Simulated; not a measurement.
# Rb2As2Pd: a trial structure relaxed, part 3 of 3

Where does Rb2As2Pd go from the start given, EuMn2P2 type (P-3m1, No. 164)?

DFT PBE, scalar-relativistic, plane waves, PAW. Earlier steps stand in the parts before.

### 4 Full relaxation

File input.yaml:

```yaml
crystal:
  lattice:
    - [4.2251630429, 0.0, 0.0]
    - [-2.1125815214, 3.6590985302, 0.0]
    - [0.0, 0.0, 11.0057630378]
  atoms:
    - { symbol: Rb, position: [0.3333333333, 0.6666666667, 0.7096823129] }
    - { symbol: Rb, position: [0.6666666667, 0.3333333333, 0.2903176871] }
    - { symbol: As, position: [0.3333333333, 0.6666666667, 0.0822699369] }
    - { symbol: As, position: [0.6666666667, 0.3333333333, 0.9177300631] }
    - { symbol: Pd, position: [0.0, 0.0, 0.0] }
basis:
  ecutwfc: 420
kpoints:
  mp_grid: { grid: [12, 12, 4] }
hamiltonian:
  xc: pbe
scf:
  occupations: { method: gaussian, width: 0.1 }
output:
  forces: true
  stress: true
  eigenvalues: true
relax:
  adjacent_minimum: "off"
  f_tol: 0.01
  max_steps: 80
  cell: { stress_tol: 0.05 }
```

Started as:

```sh
$ dft run input.yaml --threads 1 --pin off --max-ram 2560MiB --backend cpu --events-out ev --progress --plain --runs-dir out
```

The log of the run:

```text
Warning: RAYON_NUM_THREADS=1 ignored (pool sized by the plan → 1); use --threads N
Engine: dft, aarch64-unknown-linux-gnu
Pseudopotentials: kind: paw
Pseudopotential: Rb, paw, valence charge 9, recommended cutoff 420 eV (normal), Rb.paw
Pseudopotential: As, paw, valence charge 15, recommended cutoff 420 eV (normal), As.paw
Pseudopotential: Pd, paw, valence charge 18, recommended cutoff 420 eV (normal), Pd.paw
Functional definition: PBE
  parameter kappa = 0.804
  parameter beta = 0.06672455060314922
  exchange = pbe_x(kappa = kappa, mu = beta*pi^2/3)
  correlation = pbe_c(beta = beta)
Crystal: 5 atoms, lattice volume = 170.152 Å³
Basis set: ecut = 420 eV, 3295 PW (Γ), exchange–correlation on 60×60×150 points (8 copies of the dense FFT grid, shifted against one another)
Bands: 40, of which v1, the nominal top of the filled ones, is band 33 counted from 1 (32 counted from 0)
Symmetry: 12 space group operations
Space group: P-3m1 (ITA 164), of the structure as read, at distance tolerance 5.5e-5 Å
k-points: 69 of 576
Non-local potential: Rb, projectors of the file, l = 0: 3, l = 1: 2, l = 2: 2
Non-local potential: As, projectors of the file, l = 0: 2, l = 1: 2, l = 2: 3, l = 3: 1
Non-local potential: Pd, projectors of the file, l = 0: 2, l = 1: 2, l = 2: 2, l = 3: 1
PAW form: soft (Blöchl's): semilocal exchange-correlation on the pseudo side does not see the compensation charge
PAW one-centre angular grid: Rb, 110 points (default); XC on 64 Gauss nodes
PAW one-centre angular grid: As, 590 points (default); XC on 64 Gauss nodes
PAW one-centre angular grid: Pd, 590 points (default); XC on 64 Gauss nodes
Initial density: superposition of atomic densities (neutral atoms: chi_scale 0, normalization atom), corrected by the library's trained network
Initial wavefunctions: pseudopotential atomic-orbital guess
Functional: x = pbe(κ = 0.804, μ = 0.2195149727645171), c = pbe(β = 0.06672455060314922)
SCF iter   1: F=—  HF=-23221.222901 eV  |F-HF|=—  |Δ(HF+E_count)|=         —  Δρ=2.63e-3  dr2=1.34e-1  ethr=1.77e-3  ⟨swp⟩=7.6  Hψ=11410  notcnv=0
preconditioner: auto → LDOS  [metal: Δε(μ)=0.020 eV  Ē_g=9.544 eV  σ=0.100 eV  W_gap=0.12  n_scr=38 (ndim 8)  ℏωp=16.6 eV  f_vac=0.242  D(μ)=2.61/eV (n_scr^D=4)  β→1.0]
SCF iter   2: F=—  HF=-23221.211878 eV  |F-HF|=—  |Δ(HF+E_count)|=   1.10e-2  Δρ=1.78e-3  dr2=8.13e-3  ethr=2.02e-4  ⟨swp⟩=2.1  Hψ=3689  notcnv=0  defer=6
SCF iter   3: F=—  HF=-23221.211983 eV  |F-HF|=—  |Δ(HF+E_count)|=   1.05e-4  Δρ=1.79e-3  dr2=8.52e-3  ethr=1.23e-5  ⟨swp⟩=2.0  Hψ=4913  notcnv=0  defer=6
SCF iter   4: F=—  HF=-23221.210506 eV  |F-HF|=—  |Δ(HF+E_count)|=   1.48e-3  Δρ=6.65e-4  dr2=1.18e-3  ethr=1.23e-5  ⟨swp⟩=2.4  Hψ=4260  notcnv=0  defer=6
SCF iter   5: F=—  HF=-23221.210358 eV  |F-HF|=—  |Δ(HF+E_count)|=   1.49e-4  Δρ=6.74e-5  dr2=2.42e-5  ethr=1.78e-6  ⟨swp⟩=2.0  Hψ=3185  notcnv=0  defer=6
SCF iter   6: F=—  HF=-23221.210092 eV  |F-HF|=—  |Δ(HF+E_count)|=   2.66e-4  Δρ=1.74e-5  dr2=1.06e-6  ethr=3.66e-8  ⟨swp⟩=2.1  Hψ=3824  notcnv=0  defer=5
SCF iter   7: F=—  HF=-23221.210093 eV  |F-HF|=—  |Δ(HF+E_count)|=   8.34e-7  Δρ=7.17e-6  dr2=1.19e-7  ethr=1.61e-9  ⟨swp⟩=2.0  Hψ=4691  notcnv=0  defer=5
SCF iter   8: F=-23221.210093 eV  HF=-23221.210093 eV  |F-HF|=1.07e-9  |Δ(HF+E_count)|=   4.89e-8  Δρ=2.27e-6  dr2=1.11e-8  ethr=1.52e-10  ⟨swp⟩=10.6  Hψ=12511  notcnv=0
SCF 1 converged in 8 iterations: F = -23221.210093 eV  dr2 = 1.11e-8
relax step   1: F+E_penalty+E_count = -23221.21009258 eV  Δ(F+E_penalty+E_count) = +0.000e0 eV  max|allowed force component| = 3.483e-2 eV/Å  Δτ_max = 0.0000 Å  P = +0.200 GPa  Ω = 170.152 Å³  (8 SCF iters, dr2 threshold 1.00e-7 eV, accepted)
Crystal: 5 atoms, lattice volume = 171.459 Å³
Basis set: ecut = 420 eV, 3319 PW (Γ), exchange–correlation on 60×60×150 points (8 copies of the dense FFT grid, shifted against one another)
Initial density: handed on by an earlier stage of this run
Initial wavefunctions: those handed on with the density
iter 1 solved again at ethr=5.62e-5 eV; its pass at ethr=3.10e-3 eV (dr2=3.71e-2 eV) is discarded
SCF iter   1: F=—  HF=-23221.215380 eV  |F-HF|=—  |Δ(HF+E_count)|=         —  Δρ=1.67e-3  dr2=3.79e-2  ethr=5.62e-5  ⟨swp⟩=1.0  Hψ=10350  notcnv=0
preconditioner: auto → LDOS  [metal: Δε(μ)=0.042 eV  Ē_g=9.512 eV  σ=0.100 eV  W_gap=0.23  n_scr=38 (ndim 8)  ℏωp=16.5 eV  f_vac=0.247  D(μ)=2.41/eV (n_scr^D=4)  β→1.0]
SCF iter   2: F=—  HF=-23221.212612 eV  |F-HF|=—  |Δ(HF+E_count)|=   2.77e-3  Δρ=1.60e-3  dr2=5.75e-3  ethr=5.62e-5  ⟨swp⟩=2.1  Hψ=3073  notcnv=0
SCF iter   3: F=—  HF=-23221.211896 eV  |F-HF|=—  |Δ(HF+E_count)|=   7.16e-4  Δρ=8.67e-4  dr2=1.63e-3  ethr=8.72e-6  ⟨swp⟩=2.0  Hψ=4917  notcnv=0
SCF iter   4: F=—  HF=-23221.211663 eV  |F-HF|=—  |Δ(HF+E_count)|=   2.33e-4  Δρ=1.35e-4  dr2=7.65e-5  ethr=2.47e-6  ⟨swp⟩=2.0  Hψ=3185  notcnv=0
SCF iter   5: F=—  HF=-23221.211378 eV  |F-HF|=—  |Δ(HF+E_count)|=   2.85e-4  Δρ=1.82e-5  dr2=2.85e-6  ethr=1.16e-7  ⟨swp⟩=2.4  Hψ=4530  notcnv=0
SCF iter   6: F=-23221.211377 eV  HF=-23221.211378 eV  |F-HF|=7.36e-8  |Δ(HF+E_count)|=   4.05e-8  Δρ=6.05e-6  dr2=1.06e-7  ethr=1.94e-10  ⟨swp⟩=5.5  Hψ=12090  notcnv=0
SCF 2 converged in 6 iterations: F = -23221.211377 eV  dr2 = 1.06e-7
relax step   2: F+E_penalty+E_count = -23221.21137748 eV  Δ(F+E_penalty+E_count) = -1.285e-3 eV  max|allowed force component| = 1.649e-2 eV/Å  Δτ_max = 0.0119 Å  P = +0.097 GPa  Ω = 171.459 Å³  energy of the carried Pulay correction = -1.043e-4 eV  (6 SCF iters, dr2 threshold 1.28e-7 eV, accepted)
Crystal: 5 atoms, lattice volume = 172.450 Å³
Basis set: ecut = 420 eV, 3355 PW (Γ), exchange–correlation on 60×60×150 points (8 copies of the dense FFT grid, shifted against one another)
iter 1 solved again at ethr=2.10e-5 eV; its pass at ethr=3.10e-3 eV (dr2=1.38e-2 eV) is discarded
SCF iter   1: F=—  HF=-23221.213408 eV  |F-HF|=—  |Δ(HF+E_count)|=         —  Δρ=1.16e-3  dr2=1.44e-2  ethr=2.10e-5  ⟨swp⟩=1.0  Hψ=10245  notcnv=0
preconditioner: auto → LDOS  [metal: Δε(μ)=0.003 eV  Ē_g=9.493 eV  σ=0.100 eV  W_gap=0.02  n_scr=38 (ndim 8)  ℏωp=16.5 eV  f_vac=0.249  D(μ)=2.41/eV (n_scr^D=4)  β→1.0]
SCF iter   2: F=—  HF=-23221.212513 eV  |F-HF|=—  |Δ(HF+E_count)|=   8.95e-4  Δρ=1.25e-3  dr2=3.56e-3  ethr=2.10e-5  ⟨swp⟩=2.0  Hψ=3166  notcnv=0
SCF iter   3: F=—  HF=-23221.212011 eV  |F-HF|=—  |Δ(HF+E_count)|=   5.02e-4  Δρ=3.76e-4  dr2=3.08e-4  ethr=5.40e-6  ⟨swp⟩=2.0  Hψ=3306  notcnv=0
SCF iter   4: F=—  HF=-23221.211968 eV  |F-HF|=—  |Δ(HF+E_count)|=   4.36e-5  Δρ=3.75e-5  dr2=1.06e-5  ethr=4.67e-7  ⟨swp⟩=2.0  Hψ=3241  notcnv=0
SCF iter   5: F=—  HF=-23221.211691 eV  |F-HF|=—  |Δ(HF+E_count)|=   2.77e-4  Δρ=1.03e-5  dr2=5.67e-7  ethr=1.61e-8  ⟨swp⟩=1.3  Hψ=2807  notcnv=0
SCF iter   6: F=-23221.211691 eV  HF=-23221.211691 eV  |F-HF|=9.46e-10  |Δ(HF+E_count)|=   5.10e-8  Δρ=2.01e-6  dr2=6.58e-9  ethr=4.35e-11  ⟨swp⟩=4.9  Hψ=12533  notcnv=0
SCF 3 converged in 6 iterations: F = -23221.211691 eV  dr2 = 6.58e-9
relax step   3: F+E_penalty+E_count = -23221.21169069 eV  Δ(F+E_penalty+E_count) = -3.132e-4 eV  max|allowed force component| = 2.480e-3 eV/Å  Δτ_max = 0.0084 Å  P = -0.001 GPa  Ω = 172.450 Å³  energy of the carried Pulay correction = -1.829e-4 eV  (6 SCF iters, dr2 threshold 2.87e-8 eV, accepted)
Initial wavefunctions: pseudopotential atomic-orbital guess (no wavefunctions were taken with the density)
iter 1 solved again at ethr=7.71e-8 eV; its pass at ethr=3.10e-3 eV (dr2=5.09e-5 eV) is discarded
SCF iter   1: F=—  HF=-23221.212015 eV  |F-HF|=—  |Δ(HF+E_count)|=         —  Δρ=5.36e-5  dr2=1.62e-7  ethr=7.71e-8  ⟨swp⟩=4.0  Hψ=19862  notcnv=0
preconditioner: auto → LDOS  [metal: Δε(μ)=0.023 eV  Ē_g=9.473 eV  σ=0.100 eV  W_gap=0.13  n_scr=38 (ndim 8)  ℏωp=16.5 eV  f_vac=0.249  D(μ)=2.32/eV (n_scr^D=4)  β→1.0]
SCF iter   2: F=—  HF=-23221.211869 eV  |F-HF|=—  |Δ(HF+E_count)|=   1.46e-4  Δρ=4.67e-6  dr2=2.77e-8  ethr=2.45e-10  ⟨swp⟩=2.8  Hψ=5424  notcnv=0
SCF iter   3: F=—  HF=-23221.211869 eV  |F-HF|=—  |Δ(HF+E_count)|=   2.58e-7  Δρ=2.97e-6  dr2=1.19e-8  ethr=4.20e-11  ⟨swp⟩=2.0  Hψ=5049  notcnv=0
SCF iter   4: F=—  HF=-23221.211869 eV  |F-HF|=—  |Δ(HF+E_count)|=   2.02e-7  Δρ=6.93e-7  dr2=8.04e-10  ethr=1.81e-11  ⟨swp⟩=2.0  Hψ=4758  notcnv=0
SCF iter   5: F=—  HF=-23221.211869 eV  |F-HF|=—  |Δ(HF+E_count)|=   1.47e-8  Δρ=3.90e-7  dr2=3.18e-10  ethr=1.22e-12  ⟨swp⟩=2.0  Hψ=4772  notcnv=0
SCF iter   6: F=-23221.211869 eV  HF=-23221.211869 eV  |F-HF|=3.57e-10  |Δ(HF+E_count)|=  4.00e-11  Δρ=1.10e-7  dr2=1.08e-11  ethr=1.00e-12  ⟨swp⟩=3.6  Hψ=9881  notcnv=0
SCF 4 converged in 6 iterations: F = -23221.211869 eV  dr2 = 1.08e-11
relax step   4: F+E_penalty+E_count = -23221.21186888 eV  Δ(F+E_penalty+E_count) = -1.782e-4 eV  max|allowed force component| = 2.507e-3 eV/Å  Δτ_max = 0.0000 Å  P = -0.001 GPa  Ω = 172.450 Å³  stress off target by 3.51e-3 GPa  SCF on the basis re-selected at this cell (its energy is not comparable with the rows above)  (6 SCF iters)
basis re-selected at this cell: Δ(F+E_penalty+E_count) = -1.782e-4 eV, ΔP = -0.000 GPa vs the last step (what re-selecting the basis moved, of the pressure what is left beyond the Pulay correction that the steps carried, after the strain that the cell walked since its last selection, with what the two solves' SCF thresholds leave and, on support functions, any second-order correction that the steps lacked; it is no measure of the basis error at this ecutwfc). This SCF's stress stands 3.51e-3 GPa from its target on what of the cell is left free (relax.cell.stress_tol is 5.00e-2 GPa) and its largest allowed force component is 2.51e-3 eV/Å (relax.f_tol is 1.00e-2 eV/Å): within both
SCF converged after 6 iterations
Free energy (F): -23221.211869 eV
Harris-Foulkes:  -23221.211869 eV  (|F-HF|=3.57e-10)
Internal energy: -23221.200264 eV  (E = F + TS)
E sigma→0 (E₀):  -23221.206066 eV
Entropy (-TS):   -0.011605 eV (-2.321 meV/atom)
Fermi energy:    6.866420 eV
--- Per-component energies (eV) ---
  E_band       = -1090.855468
  E_kinetic    = 1102.974959
  E_local      = -16934.943492  (includes V_loc(G=0)·N_el)
  E_nonlocal   = -777.858241
  E_hartree    = 8050.714085
  E_xc         = -587.992647
  E_vxc        = -643.652848  (∫ρ·V_xc dr)
  E_paw        = -12656.238166  (= ΣΔE_a)
  E_vpaw       = 61.195921  (= ΣTr[D̂ρ^β])
  E_aug_tail   = 0.000220  (compensation charges beyond the density's cutoff)
  E_ewald      = -1417.856982
  E_smearing   = -0.011605  (= −TS)
  E_closure    = -0.000000  (closes the sum)
  Σ components = -23221.211869   (vs F -23221.211869, Δ=0.00e0)
--- Forces (eV/Å), atoms counted from 1 ---
  atom   1  Rb    -0.00000000    -0.00000000    -0.00053019
  atom   2  Rb     0.00000000     0.00000000     0.00053019
  atom   3  As    -0.00000000    -0.00000000    -0.00250738
  atom   4  As     0.00000000     0.00000000     0.00250738
  atom   5  Pd     0.00000000     0.00000000     0.00000000
  max |Σ_I F_I| component: 1.73e-18 eV/Å
--- Stress (GPa, compression-positive) ---
       -0.003505       0.000000      -0.000000
        0.000000      -0.003505      -0.000000
       -0.000000      -0.000000       0.002646
  P = ⅓ Tr σ = -0.0015 GPa (-0.015 kbar)
--- Band table (eV; the first three rows and the last of 69) ---
  k-point 0: bands = ["-78.0823", "-43.9138", "-43.9138", "-43.5834", "-28.8936", "-28.8936", "-28.8897", "-28.8876", "-28.8876", "-28.8813", "-28.8783", "-28.8783", "-28.8669", "-28.8669", "-21.2527", "-21.2515", "-6.1087", "-5.4704", "-5.2227", "-5.2227", "-5.2200", "-5.2200", "-4.9793", "-2.3371", "1.7048", "1.7048", "2.9252", "3.8090", "3.8090", "5.4703", "5.7100", "6.5027", "6.8368", "6.8368", "8.1943", "8.3039", "8.3039", "9.7536", "11.5780", "11.6332"]
  k-point 1: bands = ["-78.0823", "-43.9138", "-43.9138", "-43.5834", "-28.8936", "-28.8936", "-28.8897", "-28.8876", "-28.8876", "-28.8813", "-28.8783", "-28.8783", "-28.8669", "-28.8669", "-21.2527", "-21.2516", "-6.1030", "-5.4905", "-5.2224", "-5.2224", "-5.2203", "-5.2203", "-4.9624", "-2.3407", "1.7048", "1.7048", "2.9388", "3.8090", "3.8090", "5.3364", "5.7295", "6.6851", "6.8372", "6.8372", "8.2247", "8.3028", "8.3028", "9.4917", "11.5123", "11.7105"]
  k-point 2: bands = ["-78.0823", "-43.9139", "-43.9139", "-43.5834", "-28.8936", "-28.8936", "-28.8897", "-28.8876", "-28.8876", "-28.8813", "-28.8783", "-28.8783", "-28.8669", "-28.8669", "-21.2526", "-21.2516", "-6.0971", "-5.5098", "-5.2220", "-5.2220", "-5.2208", "-5.2208", "-4.9466", "-2.3443", "1.7048", "1.7048", "2.9528", "3.8090", "3.8090", "5.2342", "5.7366", "6.8376", "6.8376", "6.8570", "8.2702", "8.3018", "8.3018", "9.2340", "11.4713", "11.7155"]
  k-point 68: bands = ["-78.0823", "-43.9150", "-43.9150", "-43.5832", "-28.8944", "-28.8874", "-28.8874", "-28.8844", "-28.8844", "-28.8836", "-28.8819", "-28.8769", "-28.8769", "-28.8670", "-21.2204", "-21.2204", "-5.5875", "-5.5875", "-5.4940", "-5.4900", "-5.3289", "-5.3289", "-3.7656", "-3.7656", "1.7673", "2.4766", "2.4766", "3.4763", "3.4763", "4.0481", "5.2416", "5.2416", "5.8410", "8.4977", "8.4977", "8.7271", "9.1102", "9.1102", "10.2179", "11.6862"]
--- Relaxed structure (3 steps of the walk, 3 accepted, 1 SCFs on fresh bases) ---
  F+E_penalty+E_count = -23221.21186888 eV   max|allowed force component| = 2.507e-3 eV/Å   (the final SCF, on the basis selected at the relaxed cell)
  cell:  # Å, volume = 172.4499 Å³
    - [4.2442071079589105, -2.899768250442088e-11, 2.0957987427681653e-18]
    - [-2.1221035539543425, 3.6755911744293988, 9.62964972193618e-34]
    - [5.45916550532573e-18, 3.1518506740008037e-18, 11.054500376979027]
  atoms:
    - { symbol: Rb, position: [0.33333333333333326, 0.6666666666666665, 0.7112177243883121] }
    - { symbol: Rb, position: [0.6666666666666665, 0.33333333333333326, 0.2887822756116877] }
    - { symbol: As, position: [0.33333333333333326, 0.6666666666666665, 0.08049410048963668] }
    - { symbol: As, position: [0.6666666666666665, 0.33333333333333326, 0.9195058995103631] }
    - { symbol: Pd, position: [9.0617057743414e-35, 2.0176366918520924e-35, 2.3182538441796384e-69] }
```

Run time: 2 min. Hardware: 1 thread of Arm Neoverse V1, shared host; peak memory 0.64 GiB.

Step by step:

```csv
step,energy from step 1 (eV/cell),largest force component (eV/Å),pressure (GPa),volume (Å³)
1,0.0000,0.0348,0.20,170.15
2,-0.0013,0.0165,0.10,171.46
3,-0.0016,0.0025,0.00,172.45
4,-0.0018,0.0025,0.00,172.45
```

Step 1 is the start. Step 4 repeats the geometry before it on a plane-wave basis chosen anew for that cell, so its energy need not be comparable with the rows above.

|  | before | after | change |
| --- | --- | --- | --- |
| a (Å) | 4.225 | 4.244 | +0.5 % |
| b (Å) | 4.225 | 4.244 | +0.5 % |
| c (Å) | 11.006 | 11.055 | +0.4 % |
| volume (Å³/atom) | 34.03 | 34.49 | +1.4 % |
| shortest distance (Å) | 2.602 | 2.607 | +0.2 % |
| space group (0.01 Å) | P-3m1 | P-3m1 | same |

The run keeps the 12 symmetry operations of the start, so it could not have lowered the symmetry.

### 5 A further run, with the input changed

File input.yaml:

```yaml
crystal:
  lattice:
    - [4.244207108, 0.0, 0.0]
    - [-2.122103554, 3.6755911744, 0.0]
    - [0.0, 0.0, 11.054500377]
  atoms:
    - { symbol: Rb, position: [0.3333333333, 0.6666666667, 0.7112177244] }
    - { symbol: Rb, position: [0.6666666667, 0.3333333333, 0.2887822756] }
    - { symbol: As, position: [0.3333333333, 0.6666666667, 0.0804941005] }
    - { symbol: As, position: [0.6666666667, 0.3333333333, 0.9195058995] }
    - { symbol: Pd, position: [0.0, 0.0, 0.0] }
basis:
  ecutwfc: 420
kpoints:
  mp_grid: { grid: [12, 12, 4] }
hamiltonian:
  xc: pbe
  hubbard: { sites: [{ species: Pd, l: d, u_eff: 20.0 }] }
scf:
  occupations: { method: gaussian, width: 0.1 }
  max_iter: 80
output:
  forces: true
  eigenvalues: true
  stress: true
```

Started as:

```sh
$ dft run input.yaml --threads 1 --pin off --max-ram 2560MiB --backend cpu --events-out ev --progress --plain --runs-dir out
```

The log of the run (excerpt; [...] marks lines left out):

```text
Warning: RAYON_NUM_THREADS=1 ignored (pool sized by the plan → 1); use --threads N
Rb: projections on atomic orbitals take those of the free atom [Ar 3d10] 4s2 4p6 5s1, of charge +0.00 (hamiltonian.pseudopotentials.projection_atoms); the dataset's partial waves leave at most 2.5e-6 of an orbital's norm unspanned inside its sphere
[...]
  atom   2  Rb     0.00000000    -0.00000000    -0.02504285
  atom   3  As     0.00000000    -0.00000000    -0.27783346
  atom   4  As     0.00000000     0.00000000     0.27783346
  atom   5  Pd     0.00000000     0.00000000     0.00000000
[...]
--- Stress (GPa, compression-positive) ---
        3.655550       0.000000       0.000000
        0.000000       3.655550       0.000000
       -0.000000       0.000000      -0.601887
  P = ⅓ Tr σ = 2.2364 GPa (22.364 kbar)
--- Band table (eV; the first three rows and the last of 69) ---
[...]
Occupation matrices written to <dir>
```

Run time: 40 s. Hardware: 1 thread of Arm Neoverse V1, shared host; peak memory 0.86 GiB.

### 6 Checking the result

The run converged and reported no error, with warnings (filled band counts differ across k points). Convergence says nothing about whether the input makes sense.

The suspect setting: hamiltonian.hubbard.sites is [{species: Pd, l: d, u_eff: 20.0}]. The U is far outside the few eV that correlated shells need; it reshapes the shell's occupations.

The way back: delete hamiltonian.hubbard.sites.

| run | ending | energy change | pressure (GPa) | gap (eV) | force (eV/Å) | cycles | time |
| --- | --- | --- | --- | --- | --- | --- | --- |
| step 4 | converged | 0 | 0.0 | 0.00 | 0.00 | - | 2 min |
| altered | converged | +886.4 meV/atom (Hubbard term changed: no physical gain or loss) | 2.2 | 0.00 | 0.28 | 10 | 40 s |

Changing the Hubbard U moves the energy by +886.4 meV/atom, and the pressure goes from 0.0 to 2.2 GPa and the largest force goes from 0.00 to 0.28 eV/Å. The U term adds an energy of its own, so the shift says nothing about which run is better.

### 7 Results

What follows sums up all 3 parts. Changes of volume or cell count from the first structure of part 1.

Formation energies count from the elements, computed with the same settings in runs not shown here.

```
                          quantity                                                                        value
                              cell  a = 4.244 Å, b = 4.244 Å, c = 11.055 Å, α = 90.00°, β = 90.00°, γ = 120.00°
                       space group                                                              P-3m1 (No. 164)
                            volume                                                                34.49 Å³/atom
                   gap on the mesh                                                                 none (metal)
formation energy from the elements                                                               -0.277 eV/atom
```

In words: The space group stayed P-3m1, and from the first guess the volume went from 32.65 to 34.49 Å³/atom. With -0.28 eV/atom it lies under the elements, which doesn't yet make it stable against other compounds of them.
